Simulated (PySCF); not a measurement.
# C7H11P: a tour of settings

Which settings matter for C7H11P (`C1=CCP(C2CC2)C1`)?

Computed with PySCF 2.14.0, with density-fitted response routines of our own, on a single molecule in the gas phase. Atoms are numbered from 0 throughout.

## 1. The starting structure

19 atoms, charge 0, multiplicity 1; geometry from: GFN2-xTB.

Bonds of the start (Å): C0–C1 1.32, C1–C2 1.50, C2–P3 1.87, P3–C4 1.84, C4–C5 1.50, C5–C6 1.49, P3–C7 1.87, C7–C0 1.50, C6–C4 1.50, C0–H8 1.08, C1–H9 1.08, C2–H10 1.09, C2–H11 1.10, C4–H12 1.09, C5–H13 1.08, C5–H14 1.08, C6–H15 1.08, C6–H16 1.08, C7–H17 1.09, C7–H18 1.10.

## 2. NMR shieldings: PBE0/pcSseg-1

The job: settings as JSON, then the geometry in Å.

```
{"job": {"kind": "nmr", "xc": "PBE0", "basis": "pcSseg-1"}, "charge": 0, "multiplicity": 1}
C     -1.994072     1.095888     0.022332
C     -2.252749    -0.177238     0.260814
C     -1.395360    -1.180189    -0.446705
P      0.048322    -0.225707    -1.156213
C      1.029949    -0.135676     0.398437
C      2.162468    -1.105650     0.578182
C      2.453808     0.333304     0.309672
C     -0.872438     1.386587    -0.925922
H     -2.549469     1.917662     0.448207
H     -3.046352    -0.524716     0.904656
H     -1.034037    -1.971646     0.214543
H     -1.955175    -1.660460    -1.256168
H      0.463198     0.142770     1.282850
H      2.351200    -1.495022     1.567845
H      2.354131    -1.816519    -0.212749
H      2.844095     0.940658     1.113046
H      2.841095     0.596755    -0.664072
H     -0.193377     2.159544    -0.557055
H     -1.265040     1.728905    -1.889164
```

Method: GIAO PBE0/pcSseg-1 NMR shielding, non-relativistic, gas phase.

Started as:

```bash
$ OMP_NUM_THREADS=1 python probes_run.py task.json out
```

This one command runs all jobs of the session in turn.

What it wrote:

```text
coarse grid: 16048 points
cycle   1  E = -614.0622679766  dE =  1.159e+00  |g| = 4.251e-01  |ddm| = 3.996e+00
cycle   2  E = -614.0514946328  dE =  1.077e-02  |g| = 4.820e-01  |ddm| = 8.434e-01
cycle   3  E = -614.1118247092  dE = -6.033e-02  |g| = 4.259e-02  |ddm| = 4.873e-01
cycle   4  E = -614.1121897641  dE = -3.651e-04  |g| = 2.038e-02  |ddm| = 8.211e-02
cycle   5  E = -614.1122864022  dE = -9.664e-05  |g| = 5.766e-03  |ddm| = 2.454e-02
cycle   6  E = -614.1122938576  dE = -7.455e-06  |g| = 1.298e-03  |ddm| = 6.145e-03
final grid: 149480 points
cycle   7  E = -614.1623065134  dE = -3.980e-05  |g| = 9.784e-03  |ddm| = 3.950e-02
cycle   8  E = -614.1622947218  dE =  1.179e-05  |g| = 1.200e-02  |ddm| = 1.955e-02
cycle   9  E = -614.1623316634  dE = -3.694e-05  |g| = 4.750e-04  |ddm| = 1.142e-02
cycle  10  E = -614.1623317076  dE = -4.423e-08  |g| = 2.372e-04  |ddm| = 8.664e-04
cycle  11  E = -614.1623317211  dE = -1.341e-08  |g| = 4.986e-05  |ddm| = 2.543e-04
cycle  12  E = -614.1623317216  dE = -5.252e-10  |g| = 1.892e-05  |ddm| = 7.330e-05
converged SCF energy = -614.1623317216

GIAO shielding tensors (ppm)
atom      isotropic    diamagn.    paramagn.     s11        s22        s33       span
  0 C       49.618     255.177    -205.558    -58.043     65.471    141.428    199.471
  1 C       49.649     255.159    -205.510    -57.973     65.501    141.418    199.391
  2 C      148.145     253.291    -105.147    129.375    146.364    168.695     39.320
  3 P      337.334     966.015    -628.681    315.924    324.684    371.395     55.470
  4 C      173.685     250.629     -76.944    134.306    167.581    219.167     84.861
  5 C      181.451     253.570     -72.119    150.922    179.269    214.163     63.241
  6 C      181.458     253.587     -72.128    150.976    179.254    214.144     63.168
  7 C      148.099     253.260    -105.162    129.289    146.331    168.676     39.387
  8 H       25.568      30.528      -4.960     23.019     26.005     27.681      4.661
  9 H       25.570      30.528      -4.957     23.017     26.008     27.685      4.668
 10 H       29.167      32.173      -3.006     24.490     28.449     34.562     10.072
 11 H       29.000      30.510      -1.510     23.968     26.462     36.569     12.601
 12 H       30.908      33.171      -2.264     23.107     31.394     38.221     15.114
 13 H       31.117      30.773       0.344     25.290     26.382     41.678     16.388
 14 H       31.396      31.324       0.072     25.416     28.754     40.017     14.600
 15 H       31.113      30.775       0.338     25.292     26.377     41.672     16.380
 16 H       31.400      31.329       0.070     25.415     28.767     40.017     14.602
 17 H       29.161      32.160      -2.999     24.488     28.437     34.557     10.069
 18 H       29.000      30.508      -1.508     23.971     26.464     36.565     12.594
```

Run time: 24 s. Hardware: 1 thread of Arm Neoverse V2, shared host; peak memory 0.88 GiB.

Shifts follow as δ = σ(reference) − σ, with reference shieldings (ppm) from runs at the same level and on the same kind of geometry: ¹H TMS 31.72, ¹³C TMS 186.9, ³¹P H3PO4 318.4. The references are single molecules in the gas phase, so shifts against H2O, NH3, PH3, H3PO4 or CFCl3 are not on the usual liquid scales and can be off by tens of ppm. Atoms listed in one row are averaged.

```
             atoms                                     environment  σ (ppm)  δ (ppm)  δ scaled to CDCl3
            C0, C1                                       alkene CH     49.6    137.3              132.1
            C2, C7                     allylic sp3 CH2 bonded to P    148.1     38.8               36.0
                C4                      three-membered-ring carbon    173.7     13.2               11.0
            C5, C6                      three-membered-ring carbon    181.5      5.5                3.4
            H8, H9                        hydrogen on an alkene CH    25.57     6.15               5.90
H10, H11, H17, H18      hydrogen on an allylic sp3 CH2 bonded to P    29.08     2.64               2.59
               H12        hydrogen on a three-membered-ring carbon    30.91     0.81               0.87
          H13, H15        hydrogen on a three-membered-ring carbon    31.12     0.60               0.67
          H14, H16        hydrogen on a three-membered-ring carbon    31.40     0.32               0.41
                P3  phosphorus bonded to 3 C, in a 5-membered ring    337.3    -19.0                  –
```

The scaled column applies a straight-line fit of computed shieldings to shifts measured in CDCl3 (root-mean-square error 0.16 ppm for H, 1.9 ppm for C).

Charges from the same density, by scheme (e):

```
 atoms  Mulliken    IAO  Hirshfeld  ESP fit
C0, C1     -0.14  -0.16      -0.05    -0.26
C2, C7     -0.37  -0.45      -0.12     0.30
    P3      0.37   0.48       0.15    -0.45
    C4     -0.47  -0.33      -0.09     0.37
C5, C6     -0.19  -0.29      -0.09    -0.33
```

Mayer bond orders: C0–C1 1.91, C1–C2 1.01, C2–P3 0.97, P3–C4 0.92, C4–C5 0.95, C5–C6 0.99, P3–C7 0.97, C7–C0 1.01, C6–C4 0.95.

Ring of atoms C0, C1, C2, P3, C7: NICS(0) -3.5, NICS(1) -3.5, NICS(1)zz -5.3 ppm (means of both faces).

Ring of atoms C4, C5, C6: NICS(0) -44.3, NICS(1) -8.8, NICS(1)zz -23.0 ppm (means of both faces).

In rings of three or four atoms NICS is ruled by the nearby σ bonds, so it says little on aromaticity.

## 3. Ultraviolet spectrum: PBE0/def2-SVPD

Settings changed since step 2:

```diff
@@ -1,2 +1,2 @@
-{"job": {"kind": "nmr", "xc": "PBE0", "basis": "pcSseg-1"}, "charge": 0, "multiplicity": 1}
+{"job": {"kind": "uv", "xc": "PBE0", "basis": "def2-SVPD", "nstates": 6, "ntriplets": 2}, "charge": 0, "multiplicity": 1}
 C     -1.994072     1.095888     0.022332
```

With the program's defaults for keys left out, this is: TDDFT PBE0/def2-SVPD, vertical, gas phase, core orbitals frozen in the response.

What it wrote:

```text
coarse grid: 16048 points
cycle   1  E = -613.8020175864  dE =  1.086e+00  |g| = 4.063e-01  |ddm| = 7.214e+00
cycle   2  E = -613.7894490210  dE =  1.257e-02  |g| = 4.721e-01  |ddm| = 1.801e+00
cycle   3  E = -613.8495241421  dE = -6.008e-02  |g| = 4.302e-02  |ddm| = 9.591e-01
cycle   4  E = -613.8498936076  dE = -3.695e-04  |g| = 2.321e-02  |ddm| = 1.855e-01
cycle   5  E = -613.8500272826  dE = -1.337e-04  |g| = 5.558e-03  |ddm| = 5.782e-02
cycle   6  E = -613.8500346514  dE = -7.369e-06  |g| = 1.131e-03  |ddm| = 1.488e-02
final grid: 149480 points
cycle   7  E = -613.9297319431  dE = -4.354e-05  |g| = 9.533e-03  |ddm| = 1.921e-01
cycle   8  E = -613.9297199117  dE =  1.203e-05  |g| = 1.168e-02  |ddm| = 4.044e-02
cycle   9  E = -613.9297565454  dE = -3.663e-05  |g| = 5.499e-04  |ddm| = 2.232e-02
cycle  10  E = -613.9297566158  dE = -7.035e-08  |g| = 2.407e-04  |ddm| = 2.465e-03
cycle  11  E = -613.9297566302  dE = -1.440e-08  |g| = 5.341e-05  |ddm| = 6.208e-04
cycle  12  E = -613.9297566308  dE = -6.419e-10  |g| = 2.116e-05  |ddm| = 1.966e-04
converged SCF energy = -613.9297566308

Static polarisability (au): isotropic 101.124, principal 86.358 102.530 114.485

Singlet excitations
state   eV       nm        f      main configurations
  1   5.7891    214.2   0.00357   H->L 0.98
  2   6.4283    192.9   0.03087   H->L+1 0.84, H->L+2 0.12
  3   6.5181    190.2   0.00097   H->L+3 0.72, H-1->L 0.24
  4   6.7080    184.8   0.05746   H->L+2 0.73, H->L+1 0.13, H-1->L+1 0.10
  5   6.7634    183.3   0.08178   H-1->L 0.52, H->L+3 0.22, H-1->L+3 0.17
  6   6.7812    182.8   0.03083   H-1->L+1 0.87, H->L+2 0.09

Triplet excitations (Tamm-Dancoff, eV): 4.3463 5.2280
```

Wall time 39 s (1 thread of Arm Neoverse V2, shared host); peak memory 0.98 GiB.

Frontier orbitals and where they lie:

```
orbital     eV                      atoms
 HOMO−3  -8.25  C6 26 %, C5 26 %, C4 17 %
 HOMO−2  -8.17  C4 26 %, C5 15 %, C6 15 %
 HOMO−1  -7.14   C1 32 %, C0 31 %, C7 8 %
   HOMO  -6.66   P3 61 %, C4 11 %, C7 8 %
   LUMO   0.35   C0 29 %, C1 29 %, C2 7 %
 LUMO+1   0.85  C0 12 %, C1 12 %, C2 10 %
 LUMO+2   0.99  P3 20 %, C6 13 %, C5 12 %
```

With each of the 6 states as a Gaussian band of 0.4 eV half-width at 1/e, the curve within the window shown has maxima at 185 nm (ε 7,600) L/(mol cm). Beyond the last state computed it falls off for lack of states. The curve at chosen wavelengths:

```csv
nm,ε (L/mol/cm)
175,3539
178,5384
180,6460
183,7450
185,7572
188,6988
190,6228
193,4836
195,3901
198,2669
200,2010
203,1273
205,929
208,586
210,440
213,301
215,242
218,182
220,152
223,116
225,95
228,69
230,55
233,37
235,28
238,18
```

Further results of this job:

```
           property  computed
  dipole moment (D)      1.25
polarisability (Å³)     14.99
 HOMO–LUMO gap (eV)      7.02
      −ε(HOMO) (eV)      6.66
```

## 4. Nuclear shieldings: PBE0/pcSseg-1

Settings changed since step 3:

```diff
@@ -1,2 +1,2 @@
-{"job": {"kind": "uv", "xc": "PBE0", "basis": "def2-SVPD", "nstates": 6, "ntriplets": 2}, "charge": 0, "multiplicity": 1}
+{"job": {"kind": "nmr", "xc": "PBE0", "basis": "pcSseg-1", "pop": false}, "charge": 0, "multiplicity": 1}
 C     -1.994072     1.095888     0.022332
```

Method: GIAO PBE0/pcSseg-1 NMR shielding, non-relativistic, gas phase.

What it wrote:

```text
coarse grid: 16048 points
cycle   1  E = -614.0622679766  dE =  1.159e+00  |g| = 4.251e-01  |ddm| = 3.996e+00
cycle   2  E = -614.0514946328  dE =  1.077e-02  |g| = 4.820e-01  |ddm| = 8.434e-01
cycle   3  E = -614.1118247092  dE = -6.033e-02  |g| = 4.259e-02  |ddm| = 4.873e-01
cycle   4  E = -614.1121897641  dE = -3.651e-04  |g| = 2.038e-02  |ddm| = 8.211e-02
cycle   5  E = -614.1122864022  dE = -9.664e-05  |g| = 5.766e-03  |ddm| = 2.454e-02
cycle   6  E = -614.1122938576  dE = -7.455e-06  |g| = 1.298e-03  |ddm| = 6.145e-03
final grid: 149480 points
cycle   7  E = -614.1623065134  dE = -3.980e-05  |g| = 9.784e-03  |ddm| = 3.950e-02
cycle   8  E = -614.1622947218  dE =  1.179e-05  |g| = 1.200e-02  |ddm| = 1.955e-02
cycle   9  E = -614.1623316634  dE = -3.694e-05  |g| = 4.750e-04  |ddm| = 1.142e-02
cycle  10  E = -614.1623317076  dE = -4.423e-08  |g| = 2.372e-04  |ddm| = 8.664e-04
cycle  11  E = -614.1623317211  dE = -1.341e-08  |g| = 4.986e-05  |ddm| = 2.543e-04
cycle  12  E = -614.1623317216  dE = -5.252e-10  |g| = 1.892e-05  |ddm| = 7.330e-05
converged SCF energy = -614.1623317216

GIAO shielding tensors (ppm)
atom      isotropic    diamagn.    paramagn.     s11        s22        s33       span
  0 C       49.618     255.177    -205.558    -58.043     65.471    141.428    199.471
  1 C       49.649     255.159    -205.510    -57.973     65.501    141.418    199.391
  2 C      148.145     253.291    -105.147    129.375    146.364    168.695     39.320
  3 P      337.334     966.015    -628.681    315.924    324.684    371.395     55.470
  4 C      173.685     250.629     -76.944    134.306    167.581    219.167     84.861
  5 C      181.451     253.570     -72.119    150.922    179.269    214.163     63.241
  6 C      181.458     253.587     -72.128    150.976    179.254    214.144     63.168
  7 C      148.099     253.260    -105.162    129.289    146.331    168.676     39.387
  8 H       25.568      30.528      -4.960     23.019     26.005     27.681      4.661
  9 H       25.570      30.528      -4.957     23.017     26.008     27.685      4.668
 10 H       29.167      32.173      -3.006     24.490     28.449     34.562     10.072
 11 H       29.000      30.510      -1.510     23.968     26.462     36.569     12.601
 12 H       30.908      33.171      -2.264     23.107     31.394     38.221     15.114
 13 H       31.117      30.773       0.344     25.290     26.382     41.678     16.388
 14 H       31.396      31.324       0.072     25.416     28.754     40.017     14.600
 15 H       31.113      30.775       0.338     25.292     26.377     41.672     16.380
 16 H       31.400      31.329       0.070     25.415     28.767     40.017     14.602
 17 H       29.161      32.160      -2.999     24.488     28.437     34.557     10.069
 18 H       29.000      30.508      -1.508     23.971     26.464     36.565     12.594
```

Run time: 22 s. Hardware: 1 thread of Arm Neoverse V2, shared host; peak memory 0.9 GiB.

In short: δ C0 137.3, C2 38.8, C4 13.2, C5 5.5, H8 6.15, H10 2.64 ppm (means over like atoms).

(Part 1 of 3 ends here.)
